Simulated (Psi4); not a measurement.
# CCSD(T)/def2-TZVP (core potential, sweep point 3) run of CsCl (SMILES [Cl][Cs])

Aim: the vertical ionisation energy of CsCl at CCSD(T)/def2-TZVP (core potential, sweep point 3), from 2 runs. Input form: a Python script.

Program for the calculation: Psi4 1.11.

### Step 1. Starting point

The species is CsCl (2 atoms), meant as a singlet with charge 0. SMILES: `[Cl][Cs]`. The bond length is the measured one.

Bond lengths: Cl1–Cs2 2.906 Å.

### Step 2. A single-point energy at CCSD(T)/def2-TZVP (core potential, sweep point 3)

Input file clcs.py:

```python
import psi4

psi4.set_memory(1600000000)
psi4.set_num_threads(1)
psi4.set_output_file('run.log', False)

geom = psi4.geometry("""
0 1
Cl     0.000000     0.000000     0.000000
Cs     0.000000     0.000000     2.906272
symmetry c1
""")

psi4.set_options({
    'basis': 'def2-TZVP',
    'reference': 'rhf',
    'puream': True,
    'scf_type': 'pk',
    'num_frozen_docc': 5,
})

energy_value = psi4.energy('ccsd(t)')
print(f'total energy {energy_value:.8f} hartree = {energy_value * 27.211386:.5f} eV')
```

On the command line:

```sh
$ python clcs.py
```

run.log:

```text
[...]
    !!!  WARNING: ECP capability is in beta. Please check occupations closely.  !!!
[...]
  Running in c1 symmetry.
[...]
  Nuclear repulsion =   27.858408721726676
[...]
  Multiplicity = 1
[...]
  Nalpha       = 13
  Nbeta        = 13
[...]
    Number of basis functions: 66
[...]
   @RHF iter   1:  -479.39623010951652   -7.73168e-01   4.75545e-03 ADIIS/DIIS
[...]
   @RHF iter  10:  -479.45167628105247   -2.33058e-12   3.73009e-09 DIIS
[...]
    Orbital Energies [Eh]
    ---------------------
    Doubly Occupied:
       1A   -104.675324     2A    -10.403855     3A     -7.870277
       4A     -7.870100     5A     -7.870100     6A     -1.304906
       7A     -0.923283     8A     -0.672437     9A     -0.672437
      10A     -0.664146    11A     -0.332014    12A     -0.331145
      13A     -0.331145
[...]
  @RHF Final Energy:  -479.45167628105247
   => Energetics <=
    Nuclear Repulsion Energy =             27.8584087217266756
    One-Electron Energy =                -726.7778322515662239
    Two-Electron Energy =                 219.4677472487871341
    Total Energy =                       -479.4516762810524710
[...]
 Multipole Moments:
 ------------------------------------------------------------------------------------
     Multipole            Electronic (a.u.)      Nuclear  (a.u.)        Total (a.u.)
 ------------------------------------------------------------------------------------
 L = 1.  Multiply by 2.5417464519 to convert [e a0] to [Debye]
 Dipole X            :         -0.0000000            0.0000000           -0.0000000
 Dipole Y            :          0.0000000            0.0000000            0.0000000
 Dipole Z            :         67.8899119          -63.6205596            4.2693523
 Magnitude           :                                                    4.2693523
[...]
      * MP2 total energy                      = -479.748198421113784
[...]
      * CCSD total energy                     = -479.769968027953837
[...]
      * CCSD(T) total energy                  = -479.779350784432381
```

The script printed:

```text
total energy -479.77935078 hartree = -13055.46111 eV
```

It took 7.5 s on 1 thread of Intel Xeon Platinum 8488C (Sapphire Rapids), shared host; peak memory 0.35 GiB.

### Step 3. The doublet cation at the same level

Input file job.py:

```python
import psi4

psi4.set_memory('1600 MB')
psi4.set_num_threads(1)
psi4.core.set_output_file('clcs.out', False)

m = psi4.geometry("""
1 2
Cl     0.000000     0.000000     0.000000
Cs     0.000000     0.000000     2.906272
symmetry c1
""")

psi4.set_options(dict(basis='def2-TZVP', reference='uhf', puream=True, scf_type='pk', num_frozen_docc=5, maxiter=150))

e = psi4.energy('ccsd(t)')
print(f'ccsd(t) energy: {e:.10f} Eh')
for k, v in sorted(psi4.core.scalar_variables().items()):
    print(f'{k:45s} {v:18.10f}')
```

On the command line:

```sh
$ python job.py
```

clcs.out:

```text
[...]
    !!!  WARNING: ECP capability is in beta. Please check occupations closely.  !!!
[...]
  Running in c1 symmetry.
[...]
  Nuclear repulsion =   27.858408721726676
[...]
  Multiplicity = 2
[...]
  Nalpha       = 13
  Nbeta        = 12
[...]
    Number of basis functions: 66
[...]
   @UHF iter   1:  -479.15284052438244   -5.29778e-01   2.74310e-03 ADIIS/DIIS
[...]
   @UHF iter  12:  -479.18368097576507   -2.27374e-12   3.79588e-09 DIIS
[...]
   @S^2 Observed:                7.602618088E-01
[...]
    Orbital Energies [Eh]
    ---------------------
    Alpha Occupied:
       1A   -105.058640     2A    -10.785056     3A     -8.270972
       4A     -8.246425     5A     -8.246425     6A     -1.502302
       7A     -1.315905     8A     -0.889062     9A     -0.861433
      10A     -0.861433    11A     -0.735218    12A     -0.675391
      13A     -0.675391
    Alpha Virtual:
      14A     -0.119877    15A     -0.080023    16A     -0.080023
      17A     -0.077277    18A     -0.062804    19A     -0.062804
      20A     -0.053677    21A     -0.053677    22A     -0.048708
      23A     -0.037802    24A     -0.010150    25A     -0.010150
[...]
  @UHF Final Energy:  -479.18368097576507
   => Energetics <=
    Nuclear Repulsion Energy =             27.8584087217266756
    One-Electron Energy =                -718.8600180931646264
    Two-Electron Energy =                 211.8179283956729648
    Total Energy =                       -479.1836809757650144
  UHF NO Occupations:
  HONO-2 :   11  A 1.9997391
  HONO-1 :   12  A 1.9956077
[...]
 Multipole Moments:
 ------------------------------------------------------------------------------------
     Multipole            Electronic (a.u.)      Nuclear  (a.u.)        Total (a.u.)
 ------------------------------------------------------------------------------------
 L = 1.  Multiply by 2.5417464519 to convert [e a0] to [Debye]
 Dipole X            :         -0.0000001            0.0000000           -0.0000001
 Dipole Y            :          0.0000000            0.0000000            0.0000000
 Dipole Z            :         64.4860439          -63.6205596            0.8654843
 Magnitude           :                                                    0.8654843
[...]
      * MP2 total energy                      = -479.438589612472299
[...]
      * CCSD total energy                     = -479.468208043881361
[...]
      * CCSD(T) total energy                     = -479.475451731888256
```

It took 16 s on 1 thread of Intel Xeon Platinum 8488C (Sapphire Rapids), shared host; peak memory 0.36 GiB.

### Step 4. What came out

Level: CCSD(T)/def2-TZVP (core potential, sweep point 3), 5 core orbitals frozen.

| quantity | value |
| --- | --- |
| singlet CsCl: total energy | -479.77935 Eh |
| singlet CsCl: HOMO energy (Hartree–Fock orbitals) | -9.01 eV |
| singlet CsCl: LUMO energy (Hartree–Fock orbitals) | -0.17 eV |
| singlet CsCl: HOMO–LUMO gap (Hartree–Fock orbitals) | 8.84 eV |
| singlet CsCl: correlation energy (5 core orbitals frozen) | -327.7 mEh |
| singlet CsCl: (T) correction | -9.38 mEh |
| singlet CsCl: T1 diagnostic | 0.006 |
| doublet cation: total energy | -479.47545 Eh |
| doublet cation: HOMO energy (Hartree–Fock orbitals) (highest over α and β) | -17.78 eV |
| doublet cation: LUMO energy (Hartree–Fock orbitals) (lowest over α and β) | -5.85 eV |
| doublet cation: correlation energy (5 core orbitals frozen) | -291.8 mEh |
| doublet cation: (T) correction | -7.24 mEh |
| doublet cation: ⟨S²⟩ of the reference determinant | 0.760 |
| doublet cation: T1 diagnostic | 0.010 |
| vertical ionisation energy (to the doublet cation) | 8.270 eV |

In words: Removing an electron at fixed nuclei costs 8.27 eV (191 kcal/mol). The triples (singlet CsCl) make up 2.9 % of the correlation energy. The triples (doublet cation) make up 2.5 % of the correlation energy.
